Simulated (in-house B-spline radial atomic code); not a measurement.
# Fl⁺: a fraction of an electron removed from 7p, part 2 of 2

Aim: the energy of Fl⁺ as a fraction of an electron is removed from 7p, to see how far it bends away from a straight line.

Calculated with an in-house B-spline radial atomic code; scalar-relativistic (X2C) SCAN, spin-polarised. Aim: the energy of Fl⁺ as a fraction of an electron is removed from 7p, to see how far it bends away from a straight line. The steps go on from the part before.

### Step 9. 0.74 electron removed from 7p

Input settings:

```ini
Z = 114
electrons = 112.26
configuration = [Rn] 5f14 6d10 7s2 7p0.26
hamiltonian = x2c
method = scan,scan
spin_polarised = True
nucleus = fermi
rms_radius = 6.103572572549927
mass_number = 290
atomic_mass = 290.191875
speed_of_light = 137.035999084
```

Result record:

```text
status: converged
iterations: 10
energy [hartree]: {"total": -49362.523823, "kinetic": 71915.43955, "nuclear": -138075.627529, "coulomb": 17543.0891024, "xc": -745.424946165}
orbitals [hartree, bohr; first row names the columns]:
  - ["name", "occ", "eps", "<r>"]
  - ["1s up", 1.0, -7373.6993, 0.0084051]
  - ["1s down", 1.0, -7373.6992, 0.0084051]
  - ["2s up", 1.0, -1515.1392, 0.038485]
  - ["2s down", 1.0, -1515.1392, 0.038485]
  - ["2p up", 3.0, -1144.5831, 0.039293]
  - ["2p down", 3.0, -1144.583, 0.039293]
  - ["3s up", 1.0, -409.1002, 0.1032]
  - ["3s down", 1.0, -409.10011, 0.1032]
  - ["3p up", 3.0, -310.07619, 0.11245]
  - ["3p down", 3.0, -310.07609, 0.11245]
  - ["3d up", 5.0, -243.82521, 0.1058]
  - ["3d down", 5.0, -243.82514, 0.1058]
  - ["4s up", 1.0, -118.71088, 0.22186]
  - ["4s down", 1.0, -118.71081, 0.22186]
  - ["4p up", 3.0, -86.484651, 0.24818]
  - ["4p down", 3.0, -86.484599, 0.24818]
  - ["4d up", 5.0, -61.625201, 0.25939]
  - ["4d down", 5.0, -61.625135, 0.25939]
  - ["5s up", 1.0, -31.768692, 0.43867]
  - ["5s down", 1.0, -31.768844, 0.43867]
  - ["5p up", 3.0, -20.972935, 0.50386]
  - ["5p down", 3.0, -20.973339, 0.50387]
  - ["4f up", 7.0, -40.251312, 0.24628]
  - ["4f down", 7.0, -40.25123, 0.24628]
  - ["5d up", 5.0, -11.943691, 0.57166]
  - ["5d down", 5.0, -11.944035, 0.57166]
  - ["6s up", 1.0, -6.3765887, 0.88988]
  - ["6s down", 1.0, -6.3783855, 0.8903]
  - ["6p up", 3.0, -3.4199576, 1.0998]
  - ["6p down", 3.0, -3.424135, 1.1004]
  - ["5f up", 7.0, -4.1083233, 0.67341]
  - ["5f down", 7.0, -4.1081227, 0.67342]
  - ["6d up", 5.0, -1.1299696, 1.5345]
  - ["6d down", 5.0, -1.1312035, 1.5292]
  - ["7s up", 1.0, -1.0447108, 2.1282]
  - ["7s down", 1.0, -1.0376834, 2.1156]
  - ["7p up", 0.26, -0.53817092, 2.9179]
sum_r [bohr^k]: {"-1": 1323.936, "1": 57.98976, "2": 64.99447}
energy_minus_base [hartree]: 0.335323345
```

Run time: 0.49 s. Hardware: 1 thread, shared host.

### Step 10. 0.8 electron removed from 7p

Changes to the settings of step 9:

```diff
@@ -1,4 +1,4 @@
 Z = 114
-electrons = 112.26
-configuration = [Rn] 5f14 6d10 7s2 7p0.26
+electrons = 112.2
+configuration = [Rn] 5f14 6d10 7s2 7p0.2
 hamiltonian = x2c
```

Result record:

```text
status: converged
iterations: 10
energy [hartree]: {"total": -49362.4911262, "kinetic": 71915.4081323, "nuclear": -138073.386722, "coulomb": 17540.8984321, "xc": -745.410969025}
orbitals [hartree, bohr; first row names the columns]:
  - ["name", "occ", "eps", "<r>"]
  - ["1s up", 1.0, -7373.719, 0.0084051]
  - ["1s down", 1.0, -7373.7189, 0.0084051]
  - ["2s up", 1.0, -1515.1588, 0.038485]
  - ["2s down", 1.0, -1515.1588, 0.038485]
  - ["2p up", 3.0, -1144.6027, 0.039293]
  - ["2p down", 3.0, -1144.6026, 0.039293]
  - ["3s up", 1.0, -409.11974, 0.1032]
  - ["3s down", 1.0, -409.11967, 0.1032]
  - ["3p up", 3.0, -310.09572, 0.11245]
  - ["3p down", 3.0, -310.09565, 0.11245]
  - ["3d up", 5.0, -243.84474, 0.1058]
  - ["3d down", 5.0, -243.84469, 0.1058]
  - ["4s up", 1.0, -118.73042, 0.22186]
  - ["4s down", 1.0, -118.73037, 0.22186]
  - ["4p up", 3.0, -86.50419, 0.24818]
  - ["4p down", 3.0, -86.50415, 0.24818]
  - ["4d up", 5.0, -61.644735, 0.25939]
  - ["4d down", 5.0, -61.644684, 0.25939]
  - ["5s up", 1.0, -31.788258, 0.43867]
  - ["5s down", 1.0, -31.788379, 0.43867]
  - ["5p up", 3.0, -20.992545, 0.50387]
  - ["5p down", 3.0, -20.992864, 0.50387]
  - ["4f up", 7.0, -40.270844, 0.24628]
  - ["4f down", 7.0, -40.27078, 0.24628]
  - ["5d up", 5.0, -11.963289, 0.57166]
  - ["5d down", 5.0, -11.963561, 0.57166]
  - ["6s up", 1.0, -6.3964249, 0.88995]
  - ["6s down", 1.0, -6.397839, 0.89029]
  - ["6p up", 3.0, -3.4401689, 1.0999]
  - ["6p down", 3.0, -3.4434968, 1.1004]
  - ["5f up", 7.0, -4.1278151, 0.67341]
  - ["5f down", 7.0, -4.1276542, 0.67342]
  - ["6d up", 5.0, -1.1495131, 1.5329]
  - ["6d down", 5.0, -1.1505412, 1.5288]
  - ["7s up", 1.0, -1.0620768, 2.1234]
  - ["7s down", 1.0, -1.0565723, 2.1135]
  - ["7p up", 0.2, -0.55170275, 2.9048]
sum_r [bohr^k]: {"-1": 1323.916, "1": 57.79583, "2": 64.32669}
energy_minus_base [hartree]: 0.368020185
```

Wall time 0.49 s (1 thread, shared host).

### Step 11. 0.91 electron removed from 7p

Changes to the settings of step 10:

```diff
@@ -1,4 +1,4 @@
 Z = 114
-electrons = 112.2
-configuration = [Rn] 5f14 6d10 7s2 7p0.2
+electrons = 112.09
+configuration = [Rn] 5f14 6d10 7s2 7p0.09
 hamiltonian = x2c
```

Result record:

```text
status: converged
iterations: 9
energy [hartree]: {"total": -49362.4290927, "kinetic": 71915.3483939, "nuclear": -138069.250424, "coulomb": 17536.8586779, "xc": -745.385740793}
orbitals [hartree, bohr; first row names the columns]:
  - ["name", "occ", "eps", "<r>"]
  - ["1s up", 1.0, -7373.7554, 0.0084051]
  - ["1s down", 1.0, -7373.7553, 0.0084051]
  - ["2s up", 1.0, -1515.1949, 0.038485]
  - ["2s down", 1.0, -1515.1949, 0.038485]
  - ["2p up", 3.0, -1144.6388, 0.039293]
  - ["2p down", 3.0, -1144.6388, 0.039293]
  - ["3s up", 1.0, -409.15579, 0.1032]
  - ["3s down", 1.0, -409.15576, 0.1032]
  - ["3p up", 3.0, -310.13178, 0.11245]
  - ["3p down", 3.0, -310.13175, 0.11245]
  - ["3d up", 5.0, -243.88079, 0.1058]
  - ["3d down", 5.0, -243.88077, 0.1058]
  - ["4s up", 1.0, -118.76647, 0.22186]
  - ["4s down", 1.0, -118.76645, 0.22186]
  - ["4p up", 3.0, -86.540248, 0.24818]
  - ["4p down", 3.0, -86.54023, 0.24818]
  - ["4d up", 5.0, -61.680783, 0.25939]
  - ["4d down", 5.0, -61.68076, 0.25939]
  - ["5s up", 1.0, -31.824368, 0.43867]
  - ["5s down", 1.0, -31.824426, 0.43867]
  - ["5p up", 3.0, -21.028742, 0.50387]
  - ["5p down", 3.0, -21.028892, 0.50387]
  - ["4f up", 7.0, -40.306885, 0.24628]
  - ["4f down", 7.0, -40.306856, 0.24628]
  - ["5d up", 5.0, -11.999461, 0.57166]
  - ["5d down", 5.0, -11.999589, 0.57166]
  - ["6s up", 1.0, -6.4330659, 0.89009]
  - ["6s down", 1.0, -6.4337289, 0.89026]
  - ["6p up", 3.0, -3.477604, 1.1001]
  - ["6p down", 3.0, -3.4791993, 1.1004]
  - ["5f up", 7.0, -4.1637737, 0.67341]
  - ["5f down", 7.0, -4.1636956, 0.67342]
  - ["6d up", 5.0, -1.1856695, 1.53]
  - ["6d down", 5.0, -1.1862008, 1.528]
  - ["7s up", 1.0, -1.0939639, 2.1144]
  - ["7s down", 1.0, -1.0914174, 2.1097]
  - ["7p up", 0.09, -0.57604984, 2.8794]
sum_r [bohr^k]: {"-1": 1323.88, "1": 57.44333, "2": 63.1258}
energy_minus_base [hartree]: 0.43005365
```

It took 0.46 s on 1 thread, shared host.

### Step 12. 1 electron removed from 7p

Changes to the settings of step 11:

```diff
@@ -1,4 +1,4 @@
 Z = 114
-electrons = 112.09
-configuration = [Rn] 5f14 6d10 7s2 7p0.09
+electrons = 112.0
+configuration = [Rn] 5f14 6d10 7s2
 hamiltonian = x2c
```

Result record:

```text
status: converged
iterations: 9
energy [hartree]: {"total": -49362.3763847, "kinetic": 71915.2979408, "nuclear": -138065.841445, "coulomb": 17533.5327243, "xc": -745.365605108}
orbitals [hartree, bohr; up spins, the down spins are equal]:
  - ["name", "occ", "eps", "<r>"]
  - ["1s up", 1.0, -7373.7853, 0.0084051]
  - ["2s up", 1.0, -1515.2247, 0.038485]
  - ["2p up", 3.0, -1144.6686, 0.039293]
  - ["3s up", 1.0, -409.18549, 0.1032]
  - ["3p up", 3.0, -310.16148, 0.11245]
  - ["3d up", 5.0, -243.91049, 0.1058]
  - ["4s up", 1.0, -118.79617, 0.22186]
  - ["4p up", 3.0, -86.569957, 0.24818]
  - ["4d up", 5.0, -61.710483, 0.25939]
  - ["5s up", 1.0, -31.854125, 0.43867]
  - ["5p up", 3.0, -21.058576, 0.50387]
  - ["4f up", 7.0, -40.33658, 0.24628]
  - ["5d up", 5.0, -12.029273, 0.57166]
  - ["6s up", 1.0, -6.4632947, 0.89023]
  - ["6p up", 3.0, -3.5085929, 1.1003]
  - ["5f up", 7.0, -4.1933931, 0.67342]
  - ["6d up", 5.0, -1.2155637, 1.5274]
  - ["7s up", 1.0, -1.1201267, 2.1065]
sum_r [bohr^k]: {"-1": 1323.85, "1": 57.15784, "2": 62.16581}
energy_minus_base [hartree]: 0.482761626
```

It took 0.45 s on 1 thread, shared host.

### Step 13. The energy along the path

This closing draws on all 2 parts.

| fraction | energy change (eV) | less the straight line (eV) | level 7p up (eV) | sum of <r²> (bohr²) |
| --- | --- | --- | --- | --- |
| 0 | 0.0000 | 0.0000 | -10.001 | 74.213 |
| 0.07 | 0.7155 | -0.2040 | -10.443 | 73.239 |
| 0.13 | 1.3535 | -0.3543 | -10.822 | 72.426 |
| 0.34 | 3.7652 | -0.7013 | -12.145 | 69.714 |
| 0.41 | 4.6307 | -0.7553 | -12.585 | 68.850 |
| 0.5 | 5.7888 | -0.7795 | -13.150 | 67.765 |
| 0.51 | 5.9206 | -0.7790 | -13.213 | 67.646 |
| 0.74 | 9.1246 | -0.5965 | -14.644 | 64.994 |
| 0.8 | 10.0143 | -0.4950 | -15.013 | 64.327 |
| 0.91 | 11.7024 | -0.2520 | -15.675 | 63.126 |
| 1 | 13.1366 | 0.0000 | empty | 62.166 |

What this shows: From fraction 0 to 1 the energy changes by 13.137 eV. It sags under the straight line by up to 0.78 eV (at 0.5); exact theory is straight between whole electron numbers, so this convex bend is an error (delocalisation) that favours fractional charges. Slater's transition state, the slope from the orbital energy at fraction 0.5 (Janak's theorem), gives 13.150 eV for the whole step.
